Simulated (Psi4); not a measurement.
# A workflow on AlHSClF (SMILES [F][Al]([SH])[Cl]), part 2 of 2

Psi4 1.11.

## 4. The doublet cation: a geometry optimisation at UB97-3c/def2-mTZVP (density fitting) (run 3)

alclfhs.xyz

```xyz
5
AlClFHS
F     -1.082930    -1.546986     1.131236
Al    -0.438825    -0.376470     0.168146
S      1.613154     0.233335     0.499376
Cl    -1.605041     0.484905    -1.334561
H      1.584878     1.139860    -0.501414
```

job.py

```python
import psi4

psi4.set_memory('1600 MB')
psi4.set_num_threads(1)
psi4.set_output_file('psi4.out', False)

with open('alclfhs.xyz') as f:
    atoms = ''.join(f.readlines()[2:])
molecule = psi4.geometry('1 2\n' + atoms + 'symmetry c1')

psi4.set_options(dict(reference='uks'))

result, w = psi4.optimize("b97-3c", return_wfn=True)
print(f'b97-3c energy: {result:.10f} Eh')
print(molecule.to_string(dtype='xyz', units='Angstrom'))
for k, v in sorted(psi4.core.scalar_variables().items()):
    print(f'{k:45s} {v:18.10f}')
```

Command:

```bash
$ python job.py
```

psi4.out:

```text
Psi4 1.11 release

gradient() will perform analytic gradient computation.

   => Loading Basis Set <=

    Name: DEF2-MTZVP
    Role: ORBITAL
    Keyword: BASIS

   => B973C: Empirical Dispersion <=

        s6 =       1.000000
        s8 =       1.500000
        a1 =       0.370000
        a2 =       4.100000
        s9 =       1.000000

         ---------------------------------------------------------
                                   SCF
                              UKS Reference
                        1 Threads,   1525 MiB Core
         ---------------------------------------------------------

  ==> Geometry <==

    Molecular point group: c1
    Full point group: C1

    Geometry (in Angstrom), charge = 1, multiplicity = 2:

       Center              X                  Y                   Z               Mass
    ------------   -----------------  -----------------  -----------------  -----------------
         F           -0.772495444360    -1.424256165437     1.176692540980    18.998403162730
         AL          -0.128390444360    -0.253740165437     0.213602540980    26.981538530000
         S            1.923588555640     0.356064834563     0.544832540980    31.972071174400
         CL          -1.294606444360     0.607634834563    -1.289104459020    34.968852682000
         H            1.895312555640     1.262589834563    -0.455957459020     1.007825032230

  Running in c1 symmetry.

  Rotational constants: A =      0.14729  B =      0.07265  C =      0.04865 [cm^-1]
  Rotational constants: A =   4415.61414  B =   2177.84351  C =   1458.49375 [MHz]
  Nuclear repulsion =  244.067680265354454

  Charge       = 1
  Multiplicity = 2
  Electrons    = 55
  Nalpha       = 28
  Nbeta        = 27

  ==> Algorithm <==

  SCF Algorithm Type is DF.
  DIIS enabled.
  MOM disabled.
  Fractional occupation disabled.
  Guess Type is SAD.
  Energy threshold   = 1.00e-08
  Density threshold  = 1.00e-08
  Integral threshold = 1.00e-12

  ==> Primary Basis <==

  Basis Set: DEF2-MTZVP
    Blend: DEF2-MTZVP
    Number of shells: 42
    Number of basis functions: 88
    Number of Cartesian functions: 92
    Spherical Harmonics?: true
    Max angular momentum: 2

  ==> DFT Potential <==

   => LibXC <=

    Version 7.1.2

   => Composite Functional: B973C <=

    Deriv               =              1
    GGA                 =           TRUE
    Meta                =          FALSE

    Exchange Hybrid     =          FALSE
    MP2 Hybrid          =          FALSE

   => Exchange-Correlation Functionals <=

   => LibXC Density Thresholds  <==

    XC_GGA_XC_B97_3C:  1.00E-14

   => Molecular Quadrature <=

    Radial Scheme          =       TREUTLER
    Pruning Scheme         =           NONE
    Nuclear Scheme         =       TREUTLER

    Blocking Scheme        =         OCTREE
    BS radius alpha        =              1
    Pruning alpha          =              1
    Radial Points          =             75
    Spherical Points       =            302
    Total Points           =         108148
    Total Blocks           =            875
    Max Points             =            256
    Max Functions          =             82
    Weights Tolerance      =       1.00E-15

   => Loading Basis Set <=

    Name: (DEF2-MTZVP AUX)
    Role: JKFIT
    Keyword: DF_BASIS_SCF

  ==> Integral Setup <==

  DFHelper Memory: AOs need 0.030 GiB; user supplied 0.926 GiB.
  SCF_SUBTYPE=INCORE selected. In-core MEM_DF algorithm will be used.
  Using in-core AOs.

  ==> MemDFJK: Density-Fitted J/K Matrices <==

    J tasked:                   Yes
    K tasked:                    No
    wK tasked:                   No
    Memory [MiB]:               947
    Algorithm:                 Core
    Schwarz Cutoff:           1E-12
    Mask sparsity (%):       5.1136
    Fitting Condition:        1E-10

   => Auxiliary Basis Set <=

  Basis Set: (DEF2-MTZVP AUX)
    Blend: DEF2-UNIVERSAL-JKFIT
    Number of shells: 145
    Number of basis functions: 479
    Number of Cartesian functions: 578
    Spherical Harmonics?: true
    Max angular momentum: 4

  Cached 100.0% of DFT collocation blocks in 0.192 [GiB].

  Minimum eigenvalue in the overlap matrix is 1.2956110838E-02.
  Reciprocal condition number of the overlap matrix is 2.8968732469E-03.
    Using symmetric orthogonalization.

  ==> Pre-Iterations <==

  SCF Guess: Superposition of Atomic Densities via on-the-fly atomic UHF (no occupation information).

   -------------------------
    Irrep   Nso     Nmo
   -------------------------
     A         88      88
   -------------------------
    Total      88      88
   -------------------------

  ==> Iterations <==

                           Total Energy        Delta E     RMS |[F,P]|

[... 5 lines left out ...]
   @DF-UKS iter   5: -1200.84614496510835   -1.05378e-01   1.49900e-03 ADIIS/DIIS
[... 7 lines left out ...]
   @DF-UKS iter  13: -1200.86633557240430    2.76328e-06   1.92752e-05 DIIS
[... 15 lines left out ...]
   @S^2 Expected:                7.500000000E-01
[... 54 lines left out ...]
    Two-Electron Energy =                 775.1208398400124224
[... 103 lines left out ...]
    Weights Tolerance      =       1.00E-15
[... 191 lines left out ...]
   @DF-UKS iter   1: -1200.87086489154558   -1.91108e-02   2.26130e-04 ADIIS/DIIS
[... 7 lines left out ...]
   @DF-UKS iter   9: -1200.87116667648797   -6.49175e-09   2.57995e-07 DIIS
[... 15 lines left out ...]
   @S   Expected:                5.000000000E-01
[... 17 lines left out ...]
    Empirical Dispersion Energy =          -0.0195926047032611
[... 120 lines left out ...]
	Measures of convergence in internal coordinates in au.
[... 118 lines left out ...]
   @DF-UKS iter   3: -1200.87372955302749   -5.62507e-02   2.25292e-04 ADIIS/DIIS
[... 7 lines left out ...]
   @DF-UKS iter  11: -1200.87398137107766   -2.04636e-11   1.64679e-08 DIIS
[... 16 lines left out ...]
    Final Occupation by Irrep:
[... 16 lines left out ...]
    Total Energy =                      -1200.8739813710781164
[... 125 lines left out ...]
	  Convergence Criteria     1.00e-06 *    3.00e-04 *             o    1.20e-03 *             o
[... 96 lines left out ...]
   @DF-UKS iter   5: -1200.87479547116823   -2.82617e-06   1.45579e-05 DIIS
[... 7 lines left out ...]
  Energy and wave function converged.
[... 25 lines left out ...]
    Nuclear Repulsion Energy =            240.2325107429722664
[... 30 lines left out ...]
 Dipole Y            :         -1.4661497            2.3152281            0.8490784
[... 201 lines left out ...]
                           Total Energy        Delta E     RMS |[F,P]|
[... 8 lines left out ...]
   @DF-UKS iter   7: -1200.87509742313046   -2.57971e-08   7.42279e-07 DIIS
[... 15 lines left out ...]
   @S^2 Expected:                7.500000000E-01
[... 17 lines left out ...]
    Two-Electron Energy =                 771.3867052157463604
[... 72 lines left out ...]
    Weights Tolerance      =       1.00E-15
[... 155 lines left out ...]
   @DF-UKS iter   1: -1200.87509432894853   -3.44840e-03   7.23933e-05 DIIS
[... 7 lines left out ...]
   @DF-UKS iter   9: -1200.87512971558544   -1.30831e-09   1.09225e-07 DIIS
[... 15 lines left out ...]
   @S   Expected:                5.000000000E-01
[... 17 lines left out ...]
    Empirical Dispersion Energy =          -0.0195247272807173
[... 120 lines left out ...]
	Measures of convergence in internal coordinates in au.
[... 101 lines left out ...]
   @DF-UKS iter   3: -1200.87521325393800   -3.17728e-05   6.44445e-05 DIIS
[... 7 lines left out ...]
   @DF-UKS iter  11: -1200.87524527923415   -7.04858e-12   6.02743e-09 DIIS
[... 22 lines left out ...]
  @DF-UKS Final Energy: -1200.87524527923415
[... 33 lines left out ...]
 Dipole X            :         -2.3333832            3.9216001            1.5882168
[... 171 lines left out ...]
    Weights Tolerance      =       1.00E-15
[... 38 lines left out ...]
   @DF-UKS iter   6: -1200.87527339484473   -6.84418e-09   4.19330e-07 DIIS
[... 15 lines left out ...]
   @S^2 Observed:                7.555495178E-01
[... 17 lines left out ...]
    DFT Exchange-Correlation Energy =     -83.0127559049543464
[... 119 lines left out ...]
	                                 ==> Convergence Check <==
[... 113 lines left out ...]
   @DF-UKS iter   2: -1200.87527790158651    9.44804e-07   2.05588e-05 DIIS
[... 7 lines left out ...]
  Energy and wave function converged.
[... 25 lines left out ...]
    Nuclear Repulsion Energy =            240.6459385224593461
[... 30 lines left out ...]
 Dipole Y            :         -1.4697356            2.2760771            0.8063414
[... 190 lines left out ...]
                           Total Energy        Delta E     RMS |[F,P]|
[... 8 lines left out ...]
   @DF-UKS iter   7: -1200.87527985588736   -9.68612e-11   5.65642e-08 DIIS
[... 15 lines left out ...]
   @S   Observed:                5.000000000E-01
[... 38 lines left out ...]
    Final Occupation by Irrep:
              A
    DOCC [    27 ]
    SOCC [     1 ]
    NA   [    28 ]
    NB   [    27 ]

  @DF-UKS Final Energy: -1200.87527985590896

   => Energetics <=

    Nuclear Repulsion Energy =            240.6232598045652651
    One-Electron Energy =               -2130.2872288832586491
    Two-Electron Energy =                 771.8218360129476423
    DFT Exchange-Correlation Energy =     -83.0135848586535019
    Empirical Dispersion Energy =          -0.0195619315097286
    VV10 Nonlocal Energy =                  0.0000000000000000
    Total Energy =                      -1200.8752798559089570

  UHF NO Occupations:
  HONO-2 :   26  A 1.9994074
  HONO-1 :   27  A 1.9986645
  HONO-0 :   28  A 1.0000000
  LUNO+0 :   29  A 0.0013355
  LUNO+1 :   30  A 0.0005926
  LUNO+2 :   31  A 0.0005139
  LUNO+3 :   32  A 0.0003165

Computation Completed

Properties will be evaluated at   0.000000,   0.000000,   0.000000 [a0]

Properties computed using the SCF density matrix

 Multipole Moments:

 ------------------------------------------------------------------------------------
     Multipole            Electronic (a.u.)      Nuclear  (a.u.)        Total (a.u.)
 ------------------------------------------------------------------------------------

 L = 1.  Multiply by 2.5417464519 to convert [e a0] to [Debye]
 Dipole X            :         -2.3512502            3.9290298            1.5777796
 Dipole Y            :         -1.4661935            2.2760809            0.8098874
 Dipole Z            :          0.4588701           -0.5733185           -0.1144484
 Magnitude           :                                                    1.7771900

 ------------------------------------------------------------------------------------

	total time  =          5 seconds =       0.08 minutes

         ------------------------------------------------------------
                                   SCF GRAD
         ------------------------------------------------------------

  ==> Geometry <==

    Molecular point group: c1
    Full point group: C1

    Geometry (in Angstrom), charge = 1, multiplicity = 2:

       Center              X                  Y                   Z               Mass
    ------------   -----------------  -----------------  -----------------  -----------------
         F           -0.656718103462    -1.465714084710     1.280473119769    18.998403162730
         AL          -0.306378850718    -0.316646850288     0.197709947241    26.981538530000
         S            1.930620658191     0.357379981325     0.543709620377    31.972071174400
         CL          -1.228838683772     0.676691171868    -1.332543800315    34.968852682000
         H            1.972868110987     1.290456332181    -0.443983775659     1.007825032230

  Nuclear repulsion =  240.623259804565265

   => Molecular Quadrature <=

    Radial Scheme          =       TREUTLER
    Pruning Scheme         =           NONE
    Nuclear Scheme         =       TREUTLER

    Blocking Scheme        =         OCTREE
    BS radius alpha        =              1
    Pruning alpha          =              1
    Radial Points          =             75
    Spherical Points       =            302
    Total Points           =         108231
    Total Blocks           =            867
    Max Points             =            256
    Max Functions          =             82
    Weights Tolerance      =       1.00E-15

  -Total Gradient:
     Atom            X                  Y                   Z
    ------   -----------------  -----------------  -----------------
       1       -0.000166367774     0.000132586207    -0.000240251483
       2        0.000013498780    -0.000196872117     0.000219840059
       3       -0.000321391867    -0.000078510343    -0.000037781423
       4        0.000041995491     0.000132761087    -0.000116685451
       5        0.000005978568    -0.000111611738     0.000090967796

	total time  =          1 seconds =       0.02 minutes

    			-----------------------------------------

    			 OPTKING 3.0: for geometry optimizations

    			        with contributions from

    			-----------------------------------------

	                            ===> Fragment 1 <==

	 Z (Atomic Numbers)          Masses                          Geom
	       9.000000            18.998403         -1.24101736 -2.76979820  2.41974351
	      13.000000            26.981539         -0.57897212 -0.59837583  0.37361765
	      16.000000            31.972071          3.64834430  0.67535029  1.02746227
	      17.000000            34.968853         -2.32216856  1.27876099 -2.51814283
	       1.000000             1.007825          3.72818041  2.43860904 -0.83900774

	 - Coordinate -           - BOHR/RAD -       - ANG/DEG -
	 R(1,2)           =         3.056143           1.617241
	 R(2,3)           =         4.463193           2.361820
	 R(2,4)           =         3.863244           2.044341
[... 6 lines of this table left out ...]
	 D(4,2,3,5)       =         0.004905           0.281014

	        --- Internal Coordinate Step in ANG or DEG, aJ/ANG or AJ/DEG ---
	-------------------------------------------------------------------------------
	           Coordinate      Previous         Force          Change          New
	           ----------      --------        ------          ------        ------
	               R(1,2)       1.61724        0.00170        0.00037       1.61761
	               R(2,3)       2.36182        0.00172        0.00140       2.36322
	               R(2,4)       2.04434       -0.00035       -0.00073       2.04361
[... 6 lines of this table left out ...]
	           D(4,2,3,5)       0.28101        0.00000        0.23722       0.51823
	-------------------------------------------------------------------------------

	                                 ==> Convergence Check <==

	Measures of convergence in internal coordinates in au.

	Criteria marked as inactive (o), active & met (*), and active & unmet ( ).

	----------------------------------------------------------------------------------------------
	   Step    Total Energy     Delta E     Max Force     RMS Force      Max Disp      RMS Disp
	----------------------------------------------------------------------------------------------
	  Convergence Criteria     1.00e-06 *    3.00e-04 *             o    1.20e-03 *             o
	----------------------------------------------------------------------------------------------
	    10   -1200.87527986   -5.16e-07 *    2.09e-04 *    1.23e-04 o    4.14e-03      2.42e-03 o  ~
	----------------------------------------------------------------------------------------------

Next Geometry in Ang
	Fragment 1 (Ang)

	    F  -0.6560361915  -1.4641551524   1.2806008711
	   Al  -0.3072238944  -0.3156810279   0.1961659134
	    S   1.9320151556   0.3553428412   0.5430498003
	   Cl  -1.2327564694   0.6745683400  -1.3332562400
	    H   1.9755545310   1.2920915496  -0.4411952333

    Final optimized geometry and variables:
    Molecular point group: c1
    Full point group: C1

    Geometry (in Angstrom), charge = 1, multiplicity = 2:

    F           -0.656718103462    -1.465714084710     1.280473119769
    AL          -0.306378850718    -0.316646850288     0.197709947241
    S            1.930620658191     0.357379981325     0.543709620377
    CL          -1.228838683772     0.676691171868    -1.332543800315
    H            1.972868110987     1.290456332181    -0.443983775659

[set-up sections that repeat, and orbital energies of the middle runs, are left out above]
```

The script printed:

```text
Optimizer: Optimization complete!
b97-3c energy: -1200.8752798559 Eh
5
1 2 AlClFHS
F                    -0.656718103462    -1.465714084710     1.280473119769
Al                   -0.306378850718    -0.316646850288     0.197709947241
S                     1.930620658191     0.357379981325     0.543709620377
Cl                   -1.228838683772     0.676691171868    -1.332543800315
H                     1.972868110987     1.290456332181    -0.443983775659

B973C DISPERSION CORRECTION ENERGY                 -0.0107201947
CURRENT ENERGY                                  -1200.8752798559
CURRENT REFERENCE ENERGY                        -1200.8752798559
DD SOLVATION ENERGY                                 0.0000000000
DFT FUNCTIONAL TOTAL ENERGY                     -1200.8557179244
DFT TOTAL ENERGY                                -1200.8752798559
DFT VV10 ENERGY                                     0.0000000000
DFT XC ENERGY                                     -83.0135848587
DISPERSION CORRECTION ENERGY                       -0.0107201947
GRID ELECTRONS ALPHA                               28.0000046995
GRID ELECTRONS BETA                                27.0000046298
GRID ELECTRONS TOTAL                               55.0000093293
NUCLEAR REPULSION ENERGY                          240.6232598046
ONE-ELECTRON ENERGY                             -2130.2872288833
OPTIMIZATION ITERATIONS                            10.0000000000
PCM POLARIZATION ENERGY                             0.0000000000
PE ENERGY                                           0.0000000000
SCF ITERATION ENERGY                            -1200.8752798559
SCF ITERATIONS                                      9.0000000000
SCF TOTAL ENERGY                                -1200.8752798559
TWO-ELECTRON ENERGY                               771.8218360129
XC GRID RADIAL POINTS                              75.0000000000
XC GRID SPHERICAL POINTS                          302.0000000000
XC GRID TOTAL POINTS                           108231.0000000000
```

Wall time 77 s (1 thread of Intel Xeon Platinum 8259CL at 2.50GHz (Skylake/Cascade Lake), shared host); peak memory 0.5 GiB.

Step by step:

```tsv
step	energy from the first frame kept (eV)	largest force (eV/Å)
0	0.0000	2.6753
1	-0.1314	1.4357
2	-0.2080	0.5859
3	-0.2302	0.2953
4	-0.2383	0.0837
5	-0.2392	0.1050
6	-0.2424	0.0557
7	-0.2431	0.0270
8	-0.2433	0.0302
9	-0.2433	0.0171
```

After the run. Bond lengths: F1–Al2 1.617 Å, Al2–S3 2.362 Å, Al2–Cl4 2.044 Å, S3–H5 1.359 Å. Angles: F1–Al2–S3 108.1°, F1–Al2–Cl4 138.5°, S3–Al2–Cl4 113.5°, Al2–S3–H5 96.8°.

## 5. The energy at B97-3c/def2-mTZVP (density fitting) (run 4)

job.dat

```
memory 1600 mb

molecule {
  0 1
  F     -0.967153    -1.588444     1.235017
  Al    -0.616813    -0.439377     0.152253
  S      1.620186     0.234650     0.498253
  Cl    -1.539273     0.553961    -1.378000
  H      1.662434     1.167726    -0.489440
}


e_tot, wfn = energy("b97-3c", return_wfn=True)
```

Command:

```bash
$ psi4 job.dat job.out -n 1
```

job.out, cut to the lines that bear on the results:

```text
[...]
  Running in c1 symmetry.
[...]
  Nuclear repulsion =  240.623275584695079
[...]
  Multiplicity = 1
[...]
  Nalpha       = 28
  Nbeta        = 28
[...]
    Number of basis functions: 88
[...]
   @DF-RKS iter   1: -1201.01777093122951   -2.30423e-01   8.67254e-03 DIIS/ADIIS
[...]
   @DF-RKS iter  10: -1201.23399363781755   -1.06629e-08   4.38550e-07 DIIS
[...]
  @DF-RKS Final Energy: -1201.23399363781755
   => Energetics <=
    Nuclear Repulsion Energy =            240.6232755846950795
    One-Electron Energy =               -2143.0102266236640389
    Two-Electron Energy =                 784.4706744884822456
    DFT Exchange-Correlation Energy =     -83.2981551524095352
    Empirical Dispersion Energy =          -0.0195619349211865
    VV10 Nonlocal Energy =                  0.0000000000000000
    Total Energy =                      -1201.2339936378175480
[...]
```

Run time: 7.2 s. Hardware: 1 thread of Intel Xeon Platinum 8259CL at 2.50GHz (Skylake/Cascade Lake), shared host; peak memory 0.44 GiB.

## 6. Summary of results

The summary covers parts 1 to 2.

| quantity | value |
| --- | --- |
| run 1, B97-3c/def2-mTZVP: total energy at the end | -1201.24791 Eh |
| run 1, B97-3c/def2-mTZVP: dipole moment | 1.41 D |
| run 1, B97-3c/def2-mTZVP: HOMO energy | -7.05 eV |
| run 1, B97-3c/def2-mTZVP: LUMO energy | -1.92 eV |
| run 1, B97-3c/def2-mTZVP: HOMO–LUMO gap | 5.14 eV |
| doublet cation, run 2: total energy | -1200.86634 Eh |
| doublet cation, run 2: HOMO energy (highest over α and β) | -13.68 eV |
| doublet cation, run 2: LUMO energy (lowest over α and β) | -13.53 eV |
| doublet cation, run 2: ⟨S²⟩ | 0.755 |
| doublet cation, run 3: total energy at the end | -1200.87528 Eh |
| doublet cation, run 3: HOMO energy (highest over α and β) | -13.57 eV |
| doublet cation, run 3: LUMO energy (lowest over α and β) | -13.13 eV |
| doublet cation, run 3: ⟨S²⟩ | 0.756 |
| run 4, B97-3c/def2-mTZVP: total energy | -1201.23399 Eh |
| run 4, B97-3c/def2-mTZVP: dipole moment | 1.83 D |
| run 4, B97-3c/def2-mTZVP: HOMO energy | -6.32 eV |
| run 4, B97-3c/def2-mTZVP: LUMO energy | -2.40 eV |
| run 4, B97-3c/def2-mTZVP: HOMO–LUMO gap | 3.92 eV |
| adiabatic ionisation energy (to the doublet cation, no zero-point term) | 10.140 eV |

In words: The adiabatic ionisation energy (to the doublet cation, no zero-point term) is 10.14 eV (234 kcal/mol). The optimisation (run 1, B97-3c/def2-mTZVP) took 6 steps and changed the energy by -0.005 eV. The optimisation (doublet cation, run 3) took 10 steps and changed the energy by -0.243 eV.
